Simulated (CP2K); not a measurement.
# CH6FGaSi (SMILES C[SiH](F)[GaH2]) at PM6

What is the vertical singlet–triplet gap of CH6FGaSi at PM6? 

The calculation is run with CP2K 2026.2.

6 further runs of the same task are left out: 2 that didn't finish, 4 set aside as unsound or not needed.

### Step 1. Starting point

CH6FGaSi has 10 atoms, charge 0, and is taken as a singlet. SMILES: `C[SiH](F)[GaH2]`. The shape comes from GFN2-xTB, which is rough for such elements, and wasn't checked as a minimum.

Bond lengths: C1–Si2 1.908 Å, Si2–F3 1.634 Å, Si2–Ga4 2.410 Å, C1–H5 1.087 Å, C1–H6 1.088 Å, C1–H7 1.090 Å, Si2–H8 1.473 Å, Ga4–H9 1.618 Å, Ga4–H10 1.619 Å. Some angles: C1–Si2–F3 106.1°, C1–Si2–Ga4 111.5°, F3–Si2–Ga4 103.2°, C1–Si2–H8 111.4°, F3–Si2–H8 101.0°, Ga4–Si2–H8 121.5°, Si2–C1–H5 112.1°, Si2–C1–H6 110.9°, Si2–C1–H7 110.2°, Si2–Ga4–H9 126.6°.

### Step 2. A single-point energy at PM6

Contents of molecule.xyz:

```xyz
10

C     -0.821090    -0.336780    -1.353870
Si    -0.095650    -0.733290     0.365890
F      1.169460    -1.733570     0.103880
Ga     0.933520     1.205620     1.360570
H     -1.050040    -1.236380    -1.919000
H     -1.734770     0.246810    -1.265200
H     -0.110030     0.249290    -1.935260
H     -0.992350    -1.609140     1.138970
H      0.795680     1.689900     2.898490
H      1.905270     2.257550     0.605530
```

Contents of calc.inp:

```
&GLOBAL
  PROJECT_NAME calc
  RUN_TYPE ENERGY
  PRINT_LEVEL MEDIUM
&END GLOBAL
&FORCE_EVAL
  METHOD Quickstep
  &DFT
    # Quickstep
    &QS
      METHOD PM6
      EPS_DEFAULT 1.0E-10
      &SE
        &COULOMB
          CUTOFF [angstrom] 50
          RC_RANGE [angstrom] 0
        &END COULOMB
        &EXCHANGE
          CUTOFF [angstrom] 50
          RC_RANGE [angstrom] 0
        &END EXCHANGE
      &END SE
    &END QS
    # no periodic images
    &POISSON
      PERIODIC NONE
      POISSON_SOLVER ANALYTIC
    &END POISSON
    &SCF
      SCF_GUESS ATOMIC
      EPS_SCF 1.0E-07
      MAX_SCF 50
      &OT
        MINIMIZER DIIS
        PRECONDITIONER FULL_SINGLE_INVERSE
      &END OT
      &OUTER_SCF
        EPS_SCF 1.0E-07
        MAX_SCF 10
      &END OUTER_SCF
    &END SCF
    # extra output
    &PRINT
      &MOMENTS
        PERIODIC F
        REFERENCE COM
        MAX_MOMENT 1
      &END MOMENTS
      &MO_CUBES
        NLUMO 3
        NHOMO -1
        WRITE_CUBE F
      &END MO_CUBES
      &HIRSHFELD OFF
      &END HIRSHFELD
    &END PRINT
  &END DFT
  &SUBSYS
    &CELL
      ABC 15.6 16 16.8
      PERIODIC NONE
    &END CELL
    &TOPOLOGY
      COORD_FILE_NAME molecule.xyz
      COORD_FILE_FORMAT XYZ
      &CENTER_COORDINATES
      &END CENTER_COORDINATES
    &END TOPOLOGY
  &END SUBSYS
&END FORCE_EVAL
```

Command:

```bash
$ OMP_NUM_THREADS=1 cp2k.psmp -i calc.inp -o calc.out
```

Log:

```text
CP2K| version string:                                       CP2K version 2026.2
[...]
 GLOBAL| Method name                                                        CP2K
[...]
 GLOBAL| Run type                                                         ENERGY
[...]
                             - Atoms:                                         10
[...]
                             - Spherical basis functions:                     27
[...]
 Number of electrons:                                                         24
[...]
     1 OT DIIS     0.80E-01    0.0     0.33903576       -25.2374304266 -2.52E+01
[...]
    13 OT DIIS     0.80E-01    0.0     0.00000007       -29.8022109132 -8.38E-13
  *** SCF run converged in    13 steps ***
  Core-core repulsion energy [eV]:                           1185.23043962667361
  Core Hamiltonian energy [eV]:                             -1320.64797824887705
  Two-electron integral energy [eV]:                        -1351.08372462327497
  Electronic energy [eV]:                                   -1996.18984056051431
  Total energy [eV]:                                         -810.95940093384081
  Atomic reference energy [eV]:                               805.77782190962330
  Heat of formation [kcal/mol]:                              -119.49006039990859
[...]
 SE_DIPOLE| Moment [Debye]          1.88311737      -1.07767897       0.15029692
 SE_DIPOLE| Derivative [a.u.]       0.00000000       0.00000000       0.00000000
 *** WARNING in qs_scf_post_se.F:140 :: Printing of MO cube files not ***
 *** implemented for Semi-Empirical method.                           ***
 ENERGY| Total FORCE_EVAL ( QS ) energy [hartree]            -29.802210913225888
[...]
```

Run time: 1.6 s. Hardware: 1 thread of Intel Xeon 6975P-C (Granite Rapids), shared host; peak memory 0.19 GiB.

### Step 3. The triplet

molecule.xyz is that of step 2.

Contents of mol.inp:

```
&FORCE_EVAL
    METHOD QUICKSTEP
    &DFT
        MULTIPLICITY 3
        LSD T
        &QS
            METHOD PM6
            EPS_DEFAULT 1.0E-10
            &SE
                &COULOMB
                    CUTOFF [angstrom] 50
                    RC_RANGE [angstrom] 0
                &END
                &EXCHANGE
                    CUTOFF [angstrom] 50
                    RC_RANGE [angstrom] 0
                &END
            &END
        &END
        ! cluster boundary conditions
        &POISSON
            PERIODIC NONE
            POISSON_SOLVER ANALYTIC
        &END
        ! self-consistent field
        &SCF
            SCF_GUESS ATOMIC
            EPS_SCF 1.0E-07
            MAX_SCF 150
            &DIAGONALIZATION
                ALGORITHM STANDARD
            &END
            &MIXING
                METHOD DIRECT_P_MIXING
                ALPHA 0.4
            &END
        &END
        &PRINT
            &MOMENTS
                PERIODIC F
                REFERENCE COM
                MAX_MOMENT 1
            &END
            &MO ON
                ENERGIES T
                OCCUPATION_NUMBERS T
                NDIGITS 6
                &EACH
                    QS_SCF 0
                &END
                ADD_LAST NUMERIC
            &END
            &HIRSHFELD OFF
            &END
        &END
    &END
    &SUBSYS
        &CELL
            ABC 15.6 16 16.8
            PERIODIC NONE
        &END
        &TOPOLOGY
            COORD_FILE_NAME molecule.xyz
            COORD_FILE_FORMAT XYZ
            &CENTER_COORDINATES
            &END
        &END
    &END
&END

&GLOBAL
    PROJECT_NAME mol
    RUN_TYPE ENERGY
    PRINT_LEVEL MEDIUM
&END
```

Command:

```bash
$ OMP_NUM_THREADS=1 cp2k.psmp -i mol.inp -o mol.out
```

Log:

```text
CP2K| version string:                                       CP2K version 2026.2
[...]
 GLOBAL| Method name                                                        CP2K
[...]
 GLOBAL| Run type                                                         ENERGY
[...]
                             - Atoms:                                         10
[...]
                             - Spherical basis functions:                     27
[...]
 Number of electrons:                                                         13
[...]
     1 P_Mix/Diag. 0.40E+00    0.0     0.42781974       -24.4483955564 -2.44E+01
[...]
    52 DIIS/Diag.  0.69E-07    0.0     0.00000010       -29.6844019090 -9.24E-14
  *** SCF run converged in    52 steps ***
  Core-core repulsion energy [eV]:                           1185.23043962667361
  Core Hamiltonian energy [eV]:                             -1318.55779616112159
  Two-electron integral energy [eV]:                        -1348.85259672603183
  Electronic energy [eV]:                                   -1992.98409452413739
  Total energy [eV]:                                         -807.75365489746378
  Atomic reference energy [eV]:                               805.77782190962330
  Heat of formation [kcal/mol]:                               -45.56379473395261
[...]
 SE_DIPOLE| Moment [Debye]          2.97111342       0.69621888       1.26627817
 SE_DIPOLE| Derivative [a.u.]       0.00000000       0.00000000       0.00000000
 ENERGY| Total FORCE_EVAL ( QS ) energy [hartree]            -29.684401908976934
[...]
```

Run time: 1.2 s. Hardware: 1 thread of Intel Xeon 6975P-C (Granite Rapids), shared host; peak memory 0.19 GiB.

### Step 4. Summary of results

Level: PM6.

| quantity | value |
| --- | --- |
| singlet: total energy | -29.80221 Eh |
| singlet: dipole moment | 2.17 D |
| singlet: heat of formation | -119.5 kcal/mol |
| triplet: total energy | -29.68440 Eh |
| triplet: dipole moment | 3.30 D |
| triplet: HOMO energy (highest over α and β) | -6.75 eV |
| triplet: heat of formation | -45.6 kcal/mol |
| vertical energy of the triplet above the singlet | 3.206 eV |

**Reading.** At this shape the triplet lies 3.21 eV (74 kcal/mol) above the singlet.
